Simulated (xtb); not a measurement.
# C3H5BO (SMILES CB1C=CO1): GFN2-xTB

Wanted: a geometry optimisation of C3H5BO. 

Program for the calculation: xtb 6.7.1 later snapshot.

1 further run of the same task is left out (set aside as unsound or not needed).

### 1 The system as given

The species is C3H5BO (10 atoms), meant as a singlet with charge 0. As SMILES, `CB1C=CO1`. All atoms were displaced at random from a relaxed shape. The run starts from this shape.

Bond lengths: C1–B2 1.530 Å, B2–C3 1.563 Å, C3–C4 1.294 Å, B2–O5 1.494 Å, C4–O5 1.434 Å, C1–H6 1.018 Å, C1–H7 1.178 Å, C1–H8 1.063 Å, C3–H9 1.044 Å, C4–H10 0.992 Å. Some angles: C1–B2–C3 147.0°, C1–B2–O5 127.5°, C3–B2–O5 84.8°, B2–C3–C4 89.7°, C3–C4–O5 98.1°, B2–O5–C4 87.4°, B2–C1–H6 112.6°, B2–C1–H7 108.2°, B2–C1–H8 110.0°, B2–C3–H9 142.5°.

### 2 A geometry optimisation at GFN2-xTB

Input file xcontrol:

```
$opt
   engine=rf
$end
```

Input file start.xyz:

```xyz
10

C     -1.61924    -0.35520    -0.23805
B     -0.12224    -0.06740    -0.10632
C      1.14894    -0.12375     0.80174
C      1.77794     0.62561    -0.04472
O      0.72872     0.76097    -1.01276
H     -2.19370     0.34233     0.23095
H     -1.87674    -0.44690    -1.38352
H     -1.82987    -1.34259     0.09462
H      1.51098    -0.52218     1.69614
H      2.67323     1.00376    -0.24244
```

Run with:

```sh
xtb start.xyz --opt tight --gfn 2 -I xcontrol > run.log 2> xtb.err
```

Log:

```text
* xtb version 6.7.1
[...]
          :  # basis functions                  25          :
[...]
          :  # electrons                        26          :
[...]
          :  Hamiltonian                  GFN2-xTB          :
[...]
          :  net charge                          0          :
          :  unpaired electrons                  0          :
[...]
   *** convergence criteria satisfied after 12 iterations ***
[...]
   *** GEOMETRY OPTIMIZATION CONVERGED AFTER 23 ITERATIONS ***
[...]
   *** convergence criteria satisfied after 3 iterations ***
[...]
         ::                     SUMMARY                     ::
         :::::::::::::::::::::::::::::::::::::::::::::::::::::
         :: total energy             -14.210747457511 Eh    ::
         :: gradient norm              0.000060079175 Eh/a0 ::
         :: HOMO-LUMO gap              3.130695822573 eV    ::
         ::.................................................::
         :: SCC energy               -14.390913329355 Eh    ::
         :: -> isotropic ES            0.046915789826 Eh    ::
         :: -> anisotropic ES          0.002278962037 Eh    ::
         :: -> anisotropic XC          0.003757555304 Eh    ::
         :: -> dispersion             -0.004324281587 Eh    ::
         :: repulsion energy           0.180165871845 Eh    ::
         :: add. restraining           0.000000000000 Eh    ::
         :: total charge               0.000000000000 e     ::
         :::::::::::::::::::::::::::::::::::::::::::::::::::::
[...]
        13        2.0000           -0.3833186             -10.4306 (HOMO)
        14                         -0.2682677              -7.2999 (LUMO)
[...]
     #   Z          covCN         q      C6AA      α(0)
     1   6          3.675    -0.200    24.703     7.122
     2   5          3.200     0.380    15.843     6.638
     3   6          2.849    -0.164    32.256     9.308
     4   6          3.371     0.101    22.778     7.460
     5   8          1.679    -0.371    20.294     6.082
     6   1          0.925     0.062     2.171     2.304
     7   1          0.925     0.058     2.228     2.334
     8   1          0.925     0.059     2.208     2.324
     9   1          0.926     0.034     2.528     2.486
    10   1          0.926     0.041     2.439     2.442
[...]
molecular dipole:
                 x           y           z       tot (Debye)
 q only:       -0.361      -0.291       0.462
   full:       -0.155      -0.195       0.400       1.199
molecular quadrupole (traceless):
[...]
          | TOTAL ENERGY              -14.210747457511 Eh   |
          | GRADIENT NORM               0.000060079175 Eh/α |
          | HOMO-LUMO GAP               3.130695822573 eV   |
           -------------------------------------------------
[...]
```

Standard error:

```text
normal termination of xtb
```

Run time: 0.099 s. Hardware: 1 thread of Arm Neoverse V1, shared host.

The path in brief:

```csv
step,energy from the first frame kept (eV)
0,0.0000
1,-0.5498
2,-0.6336
3,-0.6436
4,-0.6463
5,-0.6468
6,-0.6469
7,-0.6470
8,-0.6470
9,-0.6471
10,-0.6471
11,-0.6473
12,-0.6474
13,-0.6476
14,-0.6477
15,-0.6479
16,-0.6477
17,-0.6480
18,-0.6480
19,-0.6481
20,-0.6481
21,-0.6482
22,-0.6482
```

After the run. Bond lengths: C1–B2 1.562 Å, B2–C3 1.593 Å, C3–C4 1.329 Å, B2–O5 1.401 Å, C4–O5 1.424 Å, C1–H6 1.089 Å, C1–H7 1.086 Å, C1–H8 1.088 Å, C3–H9 1.072 Å, C4–H10 1.077 Å. Some angles: C1–B2–C3 141.1°, C1–B2–O5 128.8°, C3–B2–O5 90.0°, B2–C3–C4 82.6°, C3–C4–O5 100.8°, B2–O5–C4 86.6°, B2–C1–H6 110.3°, B2–C1–H7 112.5°, B2–C1–H8 111.1°, B2–C3–H9 147.3°.

### 3 Results

At GFN2-xTB:

| quantity | value |
| --- | --- |
| total energy at the end | -14.21075 Eh |
| dipole moment | 1.20 D |
| HOMO energy | -10.43 eV |
| LUMO energy | -7.30 eV |
| HOMO–LUMO gap | 3.13 eV |
| dispersion energy | -11.35 kJ/mol |
| mean polarisability (D4 model) | 48.5 bohr³ |

At the final geometry: Bond lengths: C1–B2 1.562 Å, B2–C3 1.593 Å, C3–C4 1.329 Å, B2–O5 1.401 Å, C4–O5 1.424 Å, C1–H6 1.089 Å, C1–H7 1.086 Å, C1–H8 1.088 Å, C3–H9 1.072 Å, C4–H10 1.077 Å. Some angles: C1–B2–C3 141.1°, C1–B2–O5 128.8°, C3–B2–O5 90.0°, B2–C3–C4 82.6°, C3–C4–O5 100.8°, B2–O5–C4 86.6°, B2–C1–H6 110.3°, B2–C1–H7 112.5°, B2–C1–H8 111.1°, B2–C3–H9 147.3°. The optimisation took 23 steps and changed the energy by -0.648 eV. Mulliken charges run from -0.37 on O5 to +0.38 on B2.
